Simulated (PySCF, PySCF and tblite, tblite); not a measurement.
# C₇H₈OS₂: conformers and averaged spectra, part 2 of 3

PySCF and tblite. Atoms count from 0.

## (5) Shieldings, conformer 2: PBE0/pcSseg-1

Job settings and geometry (Å):

```
{"job": {"xc": "PBE0", "basis": "pcSseg-1", "kind": "nmr", "pop": false}, "charge": 0, "multiplicity": 1}
C     -2.687834     0.345043     1.095708
S     -2.231225     0.369362    -0.700105
O     -2.768476    -0.866911    -1.265133
C     -0.468202     0.034479    -0.357676
C      0.023557    -1.243468    -0.545312
C      1.360730    -1.497695    -0.292052
C      2.194971    -0.480758     0.137070
C      1.691825     0.803804     0.309462
S      2.715599     2.139998     0.847870
C      0.350879     1.066091     0.056281
H     -2.404447    -0.611424     1.520835
H     -3.762949     0.476775     1.160336
H     -2.176388     1.159819     1.594106
H     -0.649108    -2.014310    -0.889810
H      1.759579    -2.491226    -0.430069
H      3.237891    -0.683892     0.333580
H      3.843559     1.435633     0.919808
H     -0.038720     2.064999     0.181765
```

What it wrote:

```text
coarse grid: 16896 points
cycle   1  E = -1142.1131411202  dE =  1.990e+00  |g| = 9.057e-01  |ddm| = 4.501e+00
cycle   2  E = -1141.3988829599  dE =  7.143e-01  |g| = 2.065e+00  |ddm| = 4.738e+00
cycle   3  E = -1142.2629726478  dE = -8.641e-01  |g| = 2.538e-01  |ddm| = 4.006e+00
cycle   4  E = -1142.2761593806  dE = -1.319e-02  |g| = 1.186e-01  |ddm| = 4.751e-01
cycle   5  E = -1142.2793998710  dE = -3.240e-03  |g| = 3.769e-02  |ddm| = 1.693e-01
cycle   6  E = -1142.2797478505  dE = -3.480e-04  |g| = 1.125e-02  |ddm| = 4.885e-02
cycle   7  E = -1142.2797810764  dE = -3.323e-05  |g| = 2.978e-03  |ddm| = 1.566e-02
cycle   8  E = -1142.2797832052  dE = -2.129e-06  |g| = 6.814e-04  |ddm| = 4.404e-03
final grid: 156136 points
cycle   9  E = -1142.3545398111  dE = -2.312e-05  |g| = 1.197e-02  |ddm| = 5.457e-02
cycle  10  E = -1142.3544866875  dE =  5.312e-05  |g| = 1.943e-02  |ddm| = 3.863e-02
cycle  11  E = -1142.3545718716  dE = -8.518e-05  |g| = 3.179e-03  |ddm| = 2.759e-02
cycle  12  E = -1142.3545738551  dE = -1.984e-06  |g| = 3.397e-04  |ddm| = 3.947e-03
cycle  13  E = -1142.3545738797  dE = -2.452e-08  |g| = 1.785e-04  |ddm| = 6.115e-04
cycle  14  E = -1142.3545738880  dE = -8.373e-09  |g| = 4.681e-05  |ddm| = 2.319e-04
cycle  15  E = -1142.3545738886  dE = -5.339e-10  |g| = 1.234e-05  |ddm| = 6.473e-05
converged SCF energy = -1142.3545738886

GIAO shielding tensors (ppm)
atom      isotropic    diamagn.    paramagn.     s11        s22        s33       span
  0 C      133.856     253.692    -119.836     98.249    123.118    180.200     81.951
  1 S      195.378    1052.695    -857.317     45.825     96.303    444.007    398.182
  2 O      296.221     396.939    -100.718     92.723    314.908    481.031    388.308
  3 C       25.232     267.032    -241.800    -48.930     -7.427    132.054    180.984
  4 C       64.077     250.251    -186.174    -40.678     32.545    200.364    241.042
  5 C       50.905     255.346    -204.441    -57.360     35.045    175.031    232.391
  6 C       53.518     252.986    -199.468    -45.483     55.288    150.748    196.231
  7 C       43.953     262.782    -218.829    -46.764     24.902    153.720    200.484
  8 S      502.680    1054.039    -551.359    315.912    392.368    799.760    483.849
  9 C       62.970     251.712    -188.742    -32.622     52.273    169.259    201.881
 10 H       29.379      31.405      -2.026     26.377     28.905     32.855      6.478
 11 H       29.036      28.125       0.911     25.832     26.376     34.901      9.069
 12 H       29.965      31.396      -1.431     25.582     29.746     34.567      8.985
 13 H       23.759      33.187      -9.428     19.439     23.047     28.791      9.352
 14 H       23.990      30.737      -6.746     20.302     24.840     26.829      6.526
 15 H       24.416      32.927      -8.512     19.973     24.147     29.126      9.153
 16 H       27.946      29.634      -1.689     20.733     27.148     35.957     15.224
 17 H       24.723      32.770      -8.047     20.090     22.851     31.228     11.138
```

It took 39 s on 1 thread of AMD EPYC 7B13, shared host; peak memory 1.1 GiB.

This run: HOMO -6.70 eV, LUMO -0.96 eV; dipole 3.40 D.

## (6) Shieldings, conformer 3: PBE0/pcSseg-1

Job settings and geometry (Å):

```
{"job": {"xc": "PBE0", "basis": "pcSseg-1", "kind": "nmr", "pop": false}, "charge": 0, "multiplicity": 1}
C     -2.676217     0.334631     0.525140
S     -2.010324    -0.023388    -1.167639
O     -2.456146    -1.375938    -1.492710
C     -0.294351    -0.193809    -0.563039
C      0.220481    -1.456315    -0.343724
C      1.521058    -1.586172     0.115979
C      2.291613    -0.461443     0.342663
C      1.766619     0.805361     0.103386
S      2.798538     2.208596     0.400836
C      0.464036     0.943034    -0.356190
H     -2.253305     1.269115     0.874456
H     -2.415700    -0.482360     1.188912
H     -3.755034     0.415028     0.440355
H     -0.404204    -2.314231    -0.541761
H      1.936088    -2.565899     0.296636
H      3.305931    -0.552672     0.699910
H      1.909037     3.124030     0.018587
H      0.043121     1.918751    -0.553454
```

What it wrote:

```text
coarse grid: 16896 points
cycle   1  E = -1142.1117647724  dE =  1.991e+00  |g| = 9.088e-01  |ddm| = 4.504e+00
cycle   2  E = -1141.3716526625  dE =  7.401e-01  |g| = 2.092e+00  |ddm| = 4.786e+00
cycle   3  E = -1142.2633805547  dE = -8.917e-01  |g| = 2.520e-01  |ddm| = 4.055e+00
cycle   4  E = -1142.2763114652  dE = -1.293e-02  |g| = 1.181e-01  |ddm| = 4.650e-01
cycle   5  E = -1142.2795296976  dE = -3.218e-03  |g| = 3.438e-02  |ddm| = 1.687e-01
cycle   6  E = -1142.2798125826  dE = -2.829e-04  |g| = 1.176e-02  |ddm| = 5.034e-02
cycle   7  E = -1142.2798490420  dE = -3.646e-05  |g| = 3.049e-03  |ddm| = 1.573e-02
cycle   8  E = -1142.2798512653  dE = -2.223e-06  |g| = 6.660e-04  |ddm| = 4.248e-03
final grid: 156136 points
cycle   9  E = -1142.3542281849  dE = -2.519e-05  |g| = 1.207e-02  |ddm| = 5.702e-02
cycle  10  E = -1142.3541733928  dE =  5.479e-05  |g| = 1.972e-02  |ddm| = 3.860e-02
cycle  11  E = -1142.3542604869  dE = -8.709e-05  |g| = 3.288e-03  |ddm| = 2.796e-02
cycle  12  E = -1142.3542626439  dE = -2.157e-06  |g| = 3.328e-04  |ddm| = 4.050e-03
cycle  13  E = -1142.3542626674  dE = -2.348e-08  |g| = 1.727e-04  |ddm| = 6.131e-04
cycle  14  E = -1142.3542626750  dE = -7.660e-09  |g| = 5.346e-05  |ddm| = 2.367e-04
cycle  15  E = -1142.3542626758  dE = -7.230e-10  |g| = 1.231e-05  |ddm| = 7.559e-05
converged SCF energy = -1142.3542626758

GIAO shielding tensors (ppm)
atom      isotropic    diamagn.    paramagn.     s11        s22        s33       span
  0 C      133.594     253.835    -120.241     98.355    122.419    180.007     81.651
  1 S      195.140    1052.899    -857.759     44.394     97.054    443.971    399.577
  2 O      295.456     396.580    -101.124     92.062    312.309    481.997    389.935
  3 C       25.008     267.287    -242.279    -49.179     -6.770    130.975    180.154
  4 C       64.250     249.982    -185.732    -40.388     32.654    200.484    240.872
  5 C       51.074     254.913    -203.838    -57.445     33.823    176.845    234.290
  6 C       55.406     250.807    -195.401    -46.551     44.021    168.748    215.299
  7 C       43.899     262.623    -218.724    -46.894     24.769    153.823    200.717
  8 S      500.449    1053.811    -553.361    309.915    389.419    802.013    492.098
  9 C       61.194     253.142    -191.948    -31.399     63.035    151.945    183.344
 10 H       30.015      31.855      -1.840     25.735     29.705     34.606      8.872
 11 H       29.383      31.750      -2.367     26.387     28.981     32.780      6.393
 12 H       29.062      28.509       0.553     25.838     26.436     34.911      9.073
 13 H       23.735      33.087      -9.352     19.447     23.019     28.739      9.292
 14 H       23.886      30.347      -6.461     20.217     24.823     26.617      6.400
 15 H       24.307      30.846      -6.539     19.960     23.907     29.054      9.094
 16 H       28.063      28.950      -0.887     20.748     27.820     35.622     14.874
 17 H       24.821      34.475      -9.655     20.151     23.022     31.289     11.139
```

Run time: 37 s. Hardware: 1 thread of AMD EPYC 7B13, shared host; peak memory 1.1 GiB.

In short: HOMO -6.70 eV, LUMO -0.96 eV; dipole 3.09 D.

## (7) Shieldings, conformer 4: PBE0/pcSseg-1

Job settings and geometry (Å):

```
{"job": {"xc": "PBE0", "basis": "pcSseg-1", "kind": "nmr", "pop": false}, "charge": 0, "multiplicity": 1}
C      2.841933    -0.187326    -0.457339
S      2.058861    -0.509361     1.191706
O      2.008852    -1.962619     1.331156
C      0.401734    -0.001892     0.612922
C      0.071207     1.341616     0.552970
C     -1.191288     1.702041     0.113539
C     -2.109635     0.733243    -0.253474
C     -1.769513    -0.612158    -0.176133
S     -2.902882    -1.887914    -0.626932
C     -0.503897    -0.980201     0.264997
H      2.764617     0.870552    -0.678460
H      2.336708    -0.780699    -1.211295
H      3.883006    -0.485108    -0.386885
H      0.790121     2.090684     0.847308
H     -1.468074     2.744033     0.056310
H     -3.092363     1.024882    -0.595108
H     -3.911276    -1.074931    -0.942429
H     -0.216870    -2.018524     0.345492
```

What it wrote:

```text
coarse grid: 16896 points
cycle   1  E = -1142.1141473963  dE =  1.990e+00  |g| = 9.048e-01  |ddm| = 4.507e+00
cycle   2  E = -1141.4244197358  dE =  6.897e-01  |g| = 2.041e+00  |ddm| = 4.627e+00
cycle   3  E = -1142.2629749987  dE = -8.386e-01  |g| = 2.573e-01  |ddm| = 3.890e+00
cycle   4  E = -1142.2762099014  dE = -1.323e-02  |g| = 1.234e-01  |ddm| = 4.679e-01
cycle   5  E = -1142.2797110480  dE = -3.501e-03  |g| = 4.257e-02  |ddm| = 1.736e-01
cycle   6  E = -1142.2801750730  dE = -4.640e-04  |g| = 1.114e-02  |ddm| = 5.336e-02
cycle   7  E = -1142.2802075801  dE = -3.251e-05  |g| = 2.769e-03  |ddm| = 1.636e-02
cycle   8  E = -1142.2802093869  dE = -1.807e-06  |g| = 4.501e-04  |ddm| = 4.313e-03
final grid: 156136 points
cycle   9  E = -1142.3547012990  dE = -2.658e-05  |g| = 1.177e-02  |ddm| = 5.683e-02
cycle  10  E = -1142.3546489847  dE =  5.231e-05  |g| = 1.921e-02  |ddm| = 3.799e-02
cycle  11  E = -1142.3547320470  dE = -8.306e-05  |g| = 3.198e-03  |ddm| = 2.767e-02
cycle  12  E = -1142.3547340439  dE = -1.997e-06  |g| = 3.573e-04  |ddm| = 3.949e-03
cycle  13  E = -1142.3547340695  dE = -2.555e-08  |g| = 1.909e-04  |ddm| = 6.738e-04
cycle  14  E = -1142.3547340789  dE = -9.432e-09  |g| = 5.214e-05  |ddm| = 2.465e-04
cycle  15  E = -1142.3547340796  dE = -6.976e-10  |g| = 1.080e-05  |ddm| = 6.929e-05
converged SCF energy = -1142.3547340796

GIAO shielding tensors (ppm)
atom      isotropic    diamagn.    paramagn.     s11        s22        s33       span
  0 C      133.815     253.662    -119.847     98.908    122.217    180.320     81.412
  1 S      196.630    1052.729    -856.099     46.671     98.799    444.419    397.748
  2 O      295.605     397.807    -102.202     92.293    313.188    481.334    389.041
  3 C       25.269     266.850    -241.581    -48.248     -8.413    132.467    180.715
  4 C       63.843     252.745    -188.903    -34.224     46.955    178.797    213.021
  5 C       53.025     254.835    -201.810    -53.103     38.133    174.047    227.150
  6 C       53.602     252.843    -199.240    -45.325     55.502    150.631    195.956
  7 C       40.527     263.469    -222.942    -50.874     19.799    152.656    203.530
  8 S      497.620    1054.188    -556.569    309.250    390.616    792.993    483.744
  9 C       63.328     249.163    -185.834    -38.385     38.568    189.802    228.188
 10 H       30.002      31.441      -1.439     25.845     29.283     34.879      9.034
 11 H       29.396      31.742      -2.346     26.137     29.337     32.715      6.578
 12 H       29.054      28.190       0.864     25.858     26.363     34.940      9.081
 13 H       24.855      32.669      -7.814     21.240     24.480     28.844      7.605
 14 H       24.335      30.448      -6.113     20.720     25.355     26.931      6.211
 15 H       24.415      32.921      -8.506     19.975     24.166     29.105      9.131
 16 H       27.896      29.759      -1.863     20.705     27.127     35.855     15.150
 17 H       23.626      33.202      -9.576     18.344     21.373     31.162     12.818
```

Wall time 39 s (1 thread of AMD EPYC 7B13, shared host); peak memory 1.1 GiB.

In short: HOMO -6.62 eV, LUMO -0.93 eV; dipole 4.68 D.

## (8) Averages: properties at PBE0/pcSseg-1

Job settings and geometry (Å):

```
{"job": {"study": "conf", "smiles": "C[S@](=O)c1cccc(S)c1", "search": {"seed": 4211, "n_embed": 90, "ff_keep": 18, "window": 3.0, "nmax": 5, "temps": [150, 200, 250, 298.15, 400], "t_ref": 298.15, "order": 0.001}, "level": {"nmr": {"xc": "PBE0", "basis": "pcSseg-1"}}, "kind": "conf"}, "charge": 0, "multiplicity": 1}
C      2.643801    -0.031018    -0.953135
S      2.100328    -0.650334     0.706845
O      1.992467    -2.102914     0.574798
C      0.400716    -0.010941     0.502202
C      0.128410     1.332232     0.693570
C     -1.172616     1.781009     0.531203
C     -2.180352     0.896039     0.193142
C     -1.895022    -0.454641     0.020194
S     -3.211392    -1.552848    -0.400269
C     -0.593615    -0.910077     0.179334
H      3.665492    -0.362623    -1.106647
H      2.593560     1.051265    -0.951564
H      1.999188    -0.449346    -1.718210
H      0.919990     2.013673     0.965283
H     -1.405141     2.825697     0.671539
H     -3.194508     1.242454     0.066639
H     -2.470462    -2.659255    -0.409162
H     -0.329603    -1.952050     0.061983
```

What it wrote:

```text
conformer  sym    E(xTB)   E(DFT)   G(298.15 K)  weight  dipole/D
    1     C1      0.000    0.000    0.000   0.5131    3.239
    2     C1      0.437    0.776    0.680   0.1628    3.404
    3     C1      0.580    0.955    0.836   0.1251    3.086
    4     C1      0.749    0.673    0.561   0.1990    4.676

mean shielding (ppm) by class
class atoms           150 K      200 K      250 K   298.15 K      400 K
  0 C  0            134.011    133.974    133.947    133.928    133.901
  1 S  1            197.625    197.347    197.141    196.996    196.798
  2 O  2            296.625    296.494      296.4    296.334    296.246
  3 C  3             25.647     25.577     25.525     25.489      25.44
  4 C  4             64.017     64.019     64.022     64.025     64.029
  5 C  5             52.918     52.746     52.614      52.52     52.388
  6 C  6              55.28     55.089      54.96     54.874     54.766
  7 C  7             40.925     41.178     41.373     41.514     41.712
  8 S  8            498.713    498.922    499.084    499.201    499.365
  9 C  9             61.921     62.033     62.105     62.151     62.205
 10 H  10,11,12      29.478     29.478     29.478     29.478     29.478
 11 H  13            24.737     24.654     24.589     24.542     24.476
 12 H  14            24.209     24.193     24.179     24.168     24.153
 13 H  15            24.321     24.331     24.338     24.342     24.348
 14 H  16            27.714     27.751     27.779     27.798     27.824
 15 H  17            23.863     23.931     23.985     24.025     24.082
```

The search (ETKDG and KDG, MMFF94s, GFN2-xTB) embedded 90 structures, kept 4 distinct ones after the force field and 4 after xTB; 4 were carried on (window 3.0 kcal/mol at the search's own energies). Energies: PBE0/pcSseg-1 with D3(BJ).

Conformer by conformer (298 K):

| no. | group | mirror pair | ΔE xTB | ΔE DFT | ΔG | weight (%) | μ (D) | O2–S1–C3–C4 (°) | C6–C7–S8–H16 (°) | A, B, C (GHz) |
| --- | --- | --- | --- | --- | --- | --- | --- | --- | --- | --- |
| 1 | C1 | no | 0.00 | 0.00 | 0.00 | 51.3 | 3.24 | 174 | -178 | 1.77, 0.61, 0.49 |
| 2 | C1 | no | 0.44 | 0.78 | 0.68 | 16.3 | 3.40 | -5 | 1 | 2.05, 0.56, 0.47 |
| 3 | C1 | no | 0.58 | 0.95 | 0.84 | 12.5 | 3.09 | -8 | 179 | 2.06, 0.56, 0.47 |
| 4 | C1 | no | 0.75 | 0.67 | 0.56 | 19.9 | 4.68 | 171 | -1 | 1.76, 0.61, 0.49 |

Energies in kcal/mol. ΔG holds xTB vibrations and rotation, symmetry numbers and mirror pairs.

Weights (%) by temperature:

| no. | 150 K | 200 K | 250 K | 298 K | 400 K |
| --- | --- | --- | --- | --- | --- |
| 1 | 77.8 | 65.8 | 57.2 | 51.3 | 43.4 |
| 4 | 10.8 | 15.3 | 18.2 | 19.9 | 21.9 |
| 2 | 7.2 | 11.3 | 14.3 | 16.3 | 19.0 |
| 3 | 4.2 | 7.6 | 10.4 | 12.5 | 15.7 |

Other ways of weighting, at the same temperature:

| scheme | 1 | 4 | 2 | 3 | mean μ (D) |
| --- | --- | --- | --- | --- | --- |
| DFT free energy | 51 | 20 | 16 | 13 | 3.53 |
| DFT energy, symmetry counted | 56 | 18 | 15 | 11 | 3.50 |
| DFT energy alone | 56 | 18 | 15 | 11 | 3.50 |
| xTB energy, symmetry counted | 47 | 13 | 22 | 18 | 3.44 |
| xTB free energy | 42 | 14 | 24 | 19 | 3.46 |
| lowest conformer only | 100 | 0 | 0 | 0 | 3.24 |
| equal weights | 25 | 25 | 25 | 25 | 3.60 |
| conformers found from three starts alone | 80 | 0 | 0 | 20 | 3.21 |

Shifts against references run at the same level (¹⁷O H2O 336.1, ¹H TMS 31.72, ¹³C TMS 186.9, ³³S CS2 504 ppm of shielding), by class of atoms, at 298 K:

| atoms | environment | no. 1 | no. 4 | no. 2 | average |
| --- | --- | --- | --- | --- | --- |
| C3 | aromatic carbon bearing sulfur | 161.2 | 161.7 | 161.7 | 161.4 |
| C7 | aromatic carbon bearing sulfur | 146.4 | 146.4 | 143.0 | 145.4 |
| C5 | aromatic CH | 133.7 | 133.9 | 136.0 | 134.4 |
| C6 | aromatic CH | 131.3 | 133.3 | 133.4 | 132.1 |
| C9 | aromatic CH | 125.3 | 123.6 | 124.0 | 124.8 |
| C4 | aromatic CH | 122.9 | 123.1 | 122.8 | 122.9 |
| C0 | methyl carbon bonded to S | 52.8 | 53.1 | 53.1 | 53.0 |
| H17 | hydrogen on an aromatic CH | 7.95 | 8.09 | 6.99 | 7.69 |
| H14 | hydrogen on an aromatic CH | 7.49 | 7.38 | 7.73 | 7.55 |
| H15 | hydrogen on an aromatic CH | 7.42 | 7.30 | 7.30 | 7.38 |
| H13 | hydrogen on an aromatic CH | 6.85 | 6.86 | 7.96 | 7.17 |
| H16 | hydrogen on a thiol sulfur | 4.07 | 3.82 | 3.77 | 3.92 |
| H10, H11, H12 | hydrogen on a methyl carbon bonded to S | 2.24 | 2.23 | 2.26 | 2.24 |
| S1 | sulfoxide sulfur | 306 | 307 | 308 | 307 |
| S8 | thiol sulfur | 5 | 6 | 1 | 5 |
| O2 | S=O oxygen | 39.2 | 40.5 | 39.9 | 39.7 |

Effective distances for nuclear Overhauser effects, ⟨r⁻⁶⟩^(−1/6) as a mean over all pairs of two classes, so longer than the nearest pair where a class holds remote atoms (Å): H14···H15 2.46; H16···H17 2.47; H13···H14 2.49; H15···H16 2.68; H10···H13 3.29; H10···H17 3.51.

## (9) Shieldings, conformer 1: PBE0/pcSseg-1

Job settings and geometry (Å):

```
{"job": {"xc": "PBE0", "basis": "pcSseg-1", "grid": 0, "kind": "nmr", "pop": false}, "charge": 0, "multiplicity": 1}
C      2.643801    -0.031018    -0.953135
S      2.100328    -0.650334     0.706845
O      1.992467    -2.102914     0.574798
C      0.400716    -0.010941     0.502202
C      0.128410     1.332232     0.693570
C     -1.172616     1.781009     0.531203
C     -2.180352     0.896039     0.193142
C     -1.895022    -0.454641     0.020194
S     -3.211392    -1.552848    -0.400269
C     -0.593615    -0.910077     0.179334
H      3.665492    -0.362623    -1.106647
H      2.593560     1.051265    -0.951564
H      1.999188    -0.449346    -1.718210
H      0.919990     2.013673     0.965283
H     -1.405141     2.825697     0.671539
H     -3.194508     1.242454     0.066639
H     -2.470462    -2.659255    -0.409162
H     -0.329603    -1.952050     0.061983
```

What it wrote:

```text
final grid: 16896 points
cycle   1  E = -1142.1172227159  dE =  1.988e+00  |g| = 9.017e-01  |ddm| = 4.507e+00
cycle   2  E = -1141.4463321343  dE =  6.709e-01  |g| = 2.019e+00  |ddm| = 4.523e+00
cycle   3  E = -1142.2642781117  dE = -8.179e-01  |g| = 2.564e-01  |ddm| = 3.796e+00
cycle   4  E = -1142.2776317038  dE = -1.335e-02  |g| = 1.198e-01  |ddm| = 4.658e-01
cycle   5  E = -1142.2809337256  dE = -3.302e-03  |g| = 4.100e-02  |ddm| = 1.689e-01
cycle   6  E = -1142.2813654900  dE = -4.318e-04  |g| = 1.124e-02  |ddm| = 5.287e-02
cycle   7  E = -1142.2813987394  dE = -3.325e-05  |g| = 2.753e-03  |ddm| = 1.601e-02
cycle   8  E = -1142.2814004880  dE = -1.749e-06  |g| = 4.621e-04  |ddm| = 3.960e-03
cycle   9  E = -1142.2814005296  dE = -4.155e-08  |g| = 2.418e-04  |ddm| = 8.516e-04
cycle  10  E = -1142.2814005437  dE = -1.411e-08  |g| = 5.210e-05  |ddm| = 3.089e-04
cycle  11  E = -1142.2814005444  dE = -6.710e-10  |g| = 1.529e-05  |ddm| = 8.674e-05
converged SCF energy = -1142.2814005444

GIAO shielding tensors (ppm)
atom      isotropic    diamagn.    paramagn.     s11        s22        s33       span
  0 C      134.182     254.229    -120.047     98.981    122.804    180.759     81.778
  1 S      197.517    1053.055    -855.537     50.641    101.049    440.863    390.222
  2 O      296.578     398.585    -102.007     92.122    316.189    481.424    389.302
  3 C       25.768     267.476    -241.709    -48.011     -6.157    131.471    179.482
  4 C       64.224     253.092    -188.868    -33.431     47.038    179.064    212.494
  5 C       53.177     254.519    -201.342    -52.873     36.812    175.592    228.465
  6 C       55.691     250.841    -195.150    -46.222     44.361    168.935    215.157
  7 C       40.802     263.481    -222.678    -50.676     20.259    152.825    203.501
  8 S      499.686    1053.959    -554.273    308.098    392.662    798.299    490.201
  9 C       61.717     251.294    -189.577    -37.447     47.971    174.626    212.073
 10 H       29.018      28.418       0.600     25.822     26.338     34.894      9.073
 11 H       29.943      31.545      -1.602     25.719     29.198     34.911      9.192
 12 H       29.397      31.999      -2.603     26.198     29.214     32.778      6.580
 13 H       24.828      32.658      -7.830     21.195     24.425     28.865      7.670
 14 H       24.192      30.026      -5.834     20.576     25.303     26.697      6.120
 15 H       24.260      30.756      -6.495     19.899     23.905     28.978      9.079
 16 H       27.649      29.160      -1.511     20.149     27.535     35.264     15.115
 17 H       23.731      35.058     -11.327     18.391     21.444     31.359     12.968
```

Run time: 22 s. Hardware: 1 thread of AMD EPYC 7B13, shared host; peak memory 1.1 GiB.

In short: HOMO -6.60 eV, LUMO -0.91 eV; dipole 3.24 D.

The input is unsound on purpose (integration grid far too coarse), so these values are not to be used.

(Continued in part 3 of 3.)
